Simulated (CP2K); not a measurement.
# C3H7FOSi (SMILES O[Si@@H]1CC[C@@H]1F) at GFN2-xTB

Aim: the energy change on altering one bond length of C3H7FOSi at GFN2-xTB, from 2 runs. 

The calculation is run with CP2K 2026.2.

2 further runs of the same task are left out: 1 that didn't finish, 1 set aside as unsound or not needed.

### Step 1. The structure to begin with

C3H7FOSi: 13 atoms, total charge 0, spin state singlet. SMILES: `O[Si@@H]1CC[C@@H]1F`. Geometry: relaxed at GFN2-xTB. This is one conformer, not always the lowest.

Bond lengths: O1–Si2 1.620 Å, Si2–C3 1.915 Å, C3–C4 1.546 Å, Si2–C5 1.934 Å, C4–C5 1.539 Å, C5–F6 1.395 Å, O1–H7 0.956 Å, Si2–H8 1.450 Å, C3–H9 1.087 Å, C3–H10 1.089 Å, C4–H11 1.089 Å, C4–H12 1.088 Å, C5–H13 1.091 Å. Some angles: O1–Si2–C3 119.4°, O1–Si2–C5 115.0°, C3–Si2–C5 75.9°, Si2–C3–C4 92.1°, C3–C4–C5 100.3°, Si2–C5–C4 91.6°, Si2–C5–F6 113.2°, C4–C5–F6 111.4°, O1–Si2–H8 104.3°, C3–Si2–H8 121.3°.

### Step 2. Energy and gradient at GFN2-xTB

The input, molecule.inp:

```
&global
  project molecule
  run_type ENERGY_FORCE
  print_level MEDIUM
&end global
&force_eval
  method Quickstep
  &dft
    # Quickstep
    &qs
      method XTB
      eps_default 1.0E-10
      &xtb
        gfn_type TBLITE
        &tblite
          method GFN2
        &end tblite
        check_atomic_charges F
      &end xtb
    &end qs
    # isolated system
    &poisson
      periodic NONE
      poisson_solver ANALYTIC
    &end poisson
    # self-consistent field
    &scf
      scf_guess ATOMIC
      eps_scf 1.0E-07
      max_scf 150
      added_mos 8
      &diagonalization
        algorithm STANDARD
      &end diagonalization
      &mixing
        method DIRECT_P_MIXING
        alpha 0.4
      &end mixing
      &smear ON
        method FERMI_DIRAC
        electronic_temperature [K] 300
      &end smear
    &end scf
    # extra output
    &print
      &moments
        periodic F
        reference COM
        max_moment 1
      &end moments
      &mo ON
        energies T
        occupation_numbers T
        ndigits 6
        &each
          qs_scf 0
        &end each
        add_last NUMERIC
      &end mo
      &hirshfeld OFF
      &end hirshfeld
    &end print
  &end dft
  # structure
  &subsys
    &cell
      abc 15.6 15.2 15.7
      periodic NONE
    &end cell
    &coord
      O      6.597530     8.394730     9.692335
      Si     7.194920     7.134180     8.868785
      C      8.887560     7.304660     7.988455
      C      8.230410     7.246910     6.590195
      C      6.750560     7.103620     6.986265
      F      6.005180     8.210470     6.579695
      H      6.376890     9.213560     9.251315
      H      6.892150     5.986440     9.701595
      H      9.594820     6.493960     8.145935
      H      9.428840     8.233200     8.161565
      H      8.386360     8.157220     6.013525
      H      8.576090     6.401690     5.998405
      H      6.248810     6.243060     6.540325
    &end coord
  &end subsys
  # extra output
  &print
    &forces ON
    &end forces
  &end print
&end force_eval
```

Command:

```sh
$ OMP_NUM_THREADS=1 cp2k.psmp molecule.inp > molecule.out
```

Standard output:

```text
CP2K| version string:                                       CP2K version 2026.2
[...]
 GLOBAL| Method name                                                        CP2K
[...]
 GLOBAL| Run type                                                   ENERGY_FORCE
[...]
                             - Atoms:                                         13
[...]
                             - Spherical basis functions:                     36
[...]
 Number of electrons:                                                         36
[...]
  *** SCF run converged in    20 steps ***
[...]
  Fermi energy:                                                -0.22154682943001
[...]
 TB_DIPOLE| Moment [Debye]          0.89957022      -0.61963675       1.84375913
 TB_DIPOLE| Derivative [a.u.]       0.00000000       0.00000000       0.00000000
[...]
 ENERGY| Total FORCE_EVAL ( QS ) energy [hartree]            -20.538915185028443
 FORCES| Atomic forces [hartree/bohr]
 FORCES|   Atom     x               y               z               |f|
 FORCES|      1  2.45561784E-05 -4.87544307E-04  9.28110615E-05   4.96906782E-04
 FORCES|      2 -5.81924367E-05  3.72774398E-04 -4.44010419E-05   3.79892833E-04
 FORCES|      3  4.25929918E-05 -1.36584712E-04  2.14132155E-05   1.44665380E-04
 FORCES|      4 -5.52485894E-05  1.91922260E-05 -6.70653658E-05   8.89860183E-05
 FORCES|      5 -8.10059249E-05  9.09723122E-05 -4.06212146E-05   1.28405625E-04
 FORCES|      6  1.25814049E-04 -1.10439403E-04  2.45500915E-05   1.69200306E-04
 FORCES|      7  1.79180098E-05  2.47091701E-04 -9.16952813E-05   2.64165457E-04
 FORCES|      8  1.50390244E-05 -7.16725604E-05  5.44893563E-06   7.34358160E-05
 FORCES|      9 -6.78302753E-06  6.40835429E-05 -1.19230657E-05   6.55352533E-05
 FORCES|     10 -4.68881854E-05  6.82737440E-05 -1.23503481E-05   8.37396988E-05
 FORCES|     11  2.80552847E-05 -7.35194224E-05  1.76906826E-05   8.06546014E-05
 FORCES|     12 -2.56518941E-05 -8.69071237E-06  6.01477488E-05   6.59643831E-05
 FORCES|     13  1.97945203E-05  2.60631925E-05  4.59945818E-05   5.64501071E-05
[...]
```

Wall time 1.2 s (1 thread of Intel Xeon Platinum 8259CL at 2.50GHz (Skylake/Cascade Lake), shared host); peak memory 0.19 GiB.

### Step 3. The distorted shape, same level

The input, job.inp:

```
&GLOBAL
  PROJECT_NAME job
  RUN_TYPE ENERGY_FORCE
  PRINT_LEVEL MEDIUM
&END GLOBAL

&FORCE_EVAL
  METHOD QUICKSTEP
  &DFT
    &QS
      METHOD XTB
      EPS_DEFAULT 1.0E-10
      &XTB
        GFN_TYPE TBLITE
        &TBLITE
          METHOD GFN2
        &END TBLITE
        CHECK_ATOMIC_CHARGES F
      &END XTB
    &END QS
    &POISSON
      PERIODIC NONE
      POISSON_SOLVER ANALYTIC
    &END POISSON
    &SCF
      SCF_GUESS ATOMIC
      EPS_SCF 1.0E-07
      MAX_SCF 150
      ADDED_MOS 8
      &DIAGONALIZATION
        ALGORITHM STANDARD
      &END DIAGONALIZATION
      &MIXING
        METHOD DIRECT_P_MIXING
        ALPHA 0.4
      &END MIXING
      &SMEAR ON
        METHOD FERMI_DIRAC
        ELECTRONIC_TEMPERATURE [K] 300
      &END SMEAR
    &END SCF
    &PRINT
      &MOMENTS
        PERIODIC F
        REFERENCE COM
        MAX_MOMENT 1
      &END MOMENTS
      &MO ON
        ENERGIES T
        OCCUPATION_NUMBERS T
        NDIGITS 6
        &EACH
          QS_SCF 0
        &END EACH
        ADD_LAST NUMERIC
      &END MO
      &HIRSHFELD OFF
      &END HIRSHFELD
    &END PRINT
  &END DFT
  &SUBSYS
    &CELL
      ABC 16.3 15.5 15.7
      PERIODIC NONE
    &END CELL
    &COORD
      O      6.593909     8.696310     9.692335
      Si     7.191299     7.435760     8.868785
      C      8.883939     7.606240     7.988455
      C      8.226789     7.548490     6.590195
      C      6.746939     7.405200     6.986265
      F      6.001559     8.512050     6.579695
      H      6.373269     9.515140     9.251315
      H      6.888529     6.288020     9.701595
      H     10.298441     5.984860     8.303411
      H      9.425219     8.534780     8.161565
      H      8.382739     8.458800     6.013525
      H      8.572469     6.703270     5.998405
      H      6.245189     6.544640     6.540325
    &END COORD
  &END SUBSYS
  &PRINT
    &FORCES ON
    &END FORCES
  &END PRINT
&END FORCE_EVAL
```

Command:

```sh
$ OMP_NUM_THREADS=1 cp2k.psmp job.inp > job.out
```

Standard output:

```text
CP2K| version string:                                       CP2K version 2026.2
[...]
 GLOBAL| Method name                                                        CP2K
[...]
 GLOBAL| Run type                                                   ENERGY_FORCE
[...]
                             - Atoms:                                         13
[...]
                             - Spherical basis functions:                     36
[...]
 Number of electrons:                                                         36
[...]
  *** SCF run converged in    22 steps ***
[...]
  Fermi energy:                                                -0.33966510061145
[...]
 TB_DIPOLE| Moment [Debye]         -0.51925614       0.48041622       1.34012272
 TB_DIPOLE| Derivative [a.u.]       0.00000000       0.00000000       0.00000000
[...]
 ENERGY| Total FORCE_EVAL ( QS ) energy [hartree]            -20.404213917675488
 FORCES| Atomic forces [hartree/bohr]
 FORCES|   Atom     x               y               z               |f|
 FORCES|      1  7.18244925E-04 -8.17957895E-04 -9.54817501E-04   1.44796663E-03
 FORCES|      2  5.89183270E-03 -8.93446995E-03  5.16282529E-03   1.18824749E-02
 FORCES|      3  8.19786341E-04 -1.76852440E-02 -4.77226155E-03   1.83361497E-02
 FORCES|      4  7.86772249E-03 -7.06369274E-03  4.56551853E-03   1.15169775E-02
 FORCES|      5  2.56553055E-03  1.23142286E-03  6.83501799E-04   2.92669164E-03
 FORCES|      6  2.56939416E-03 -8.72211690E-04  8.82795851E-04   2.85339588E-03
 FORCES|      7 -6.43989086E-04  1.26146525E-03  3.43250590E-04   1.45733918E-03
 FORCES|      8 -1.94523212E-04  1.22849923E-03 -1.10445849E-03   1.66339358E-03
 FORCES|      9 -3.32682295E-02  3.99762017E-02 -7.22861925E-03   5.25083301E-02
 FORCES|     10  1.06684804E-02 -1.00161508E-02  1.01357721E-03   1.46685749E-02
 FORCES|     11  2.29977233E-03  5.96264494E-04  2.03773374E-04   2.38453511E-03
 FORCES|     12 -7.55813154E-05  5.89723315E-04 -3.90538193E-04   7.11341131E-04
 FORCES|     13  7.81559267E-04  5.06150222E-04  1.59545234E-03   1.84729291E-03
[...]
```

It took 1.2 s on 1 thread of Intel Xeon Platinum 8259CL at 2.50GHz (Skylake/Cascade Lake), shared host; peak memory 0.19 GiB.

### Step 4. What came out

Level: GFN2-xTB.

| quantity | value |
| --- | --- |
| first shape: total energy | -20.53892 Eh |
| first shape: dipole moment (from atomic charges alone) | 2.14 D |
| first shape: HOMO energy | -10.40 eV |
| first shape: LUMO energy | -5.15 eV |
| first shape: HOMO–LUMO gap | 5.25 eV |
| first shape: largest force on an atom | 0.026 eV/Å |
| distorted shape: total energy | -20.40421 Eh |
| distorted shape: dipole moment (from atomic charges alone) | 1.52 D |
| distorted shape: HOMO energy | -10.35 eV |
| distorted shape: LUMO energy | -8.36 eV |
| distorted shape: HOMO–LUMO gap | 1.99 eV |
| distorted shape: largest force on an atom | 2.700 eV/Å |
| energy change with the C3–H9 bond stretched from 1.087 to 2.175 Å | 3.665 eV |

What this shows: One bond (distorted shape) is far stretched, which a spin-restricted single reference describes badly. With the C3–H9 bond stretched from 1.087 to 2.175 Å the energy rises by 3.67 eV (85 kcal/mol). A restricted reference can't describe the breaking bond well at this length. The dipole (first shape) comes from point charges on the atoms alone, without atomic dipoles, so it is partial. The dipole (distorted shape) comes from point charges on the atoms alone, without atomic dipoles, so it is partial.
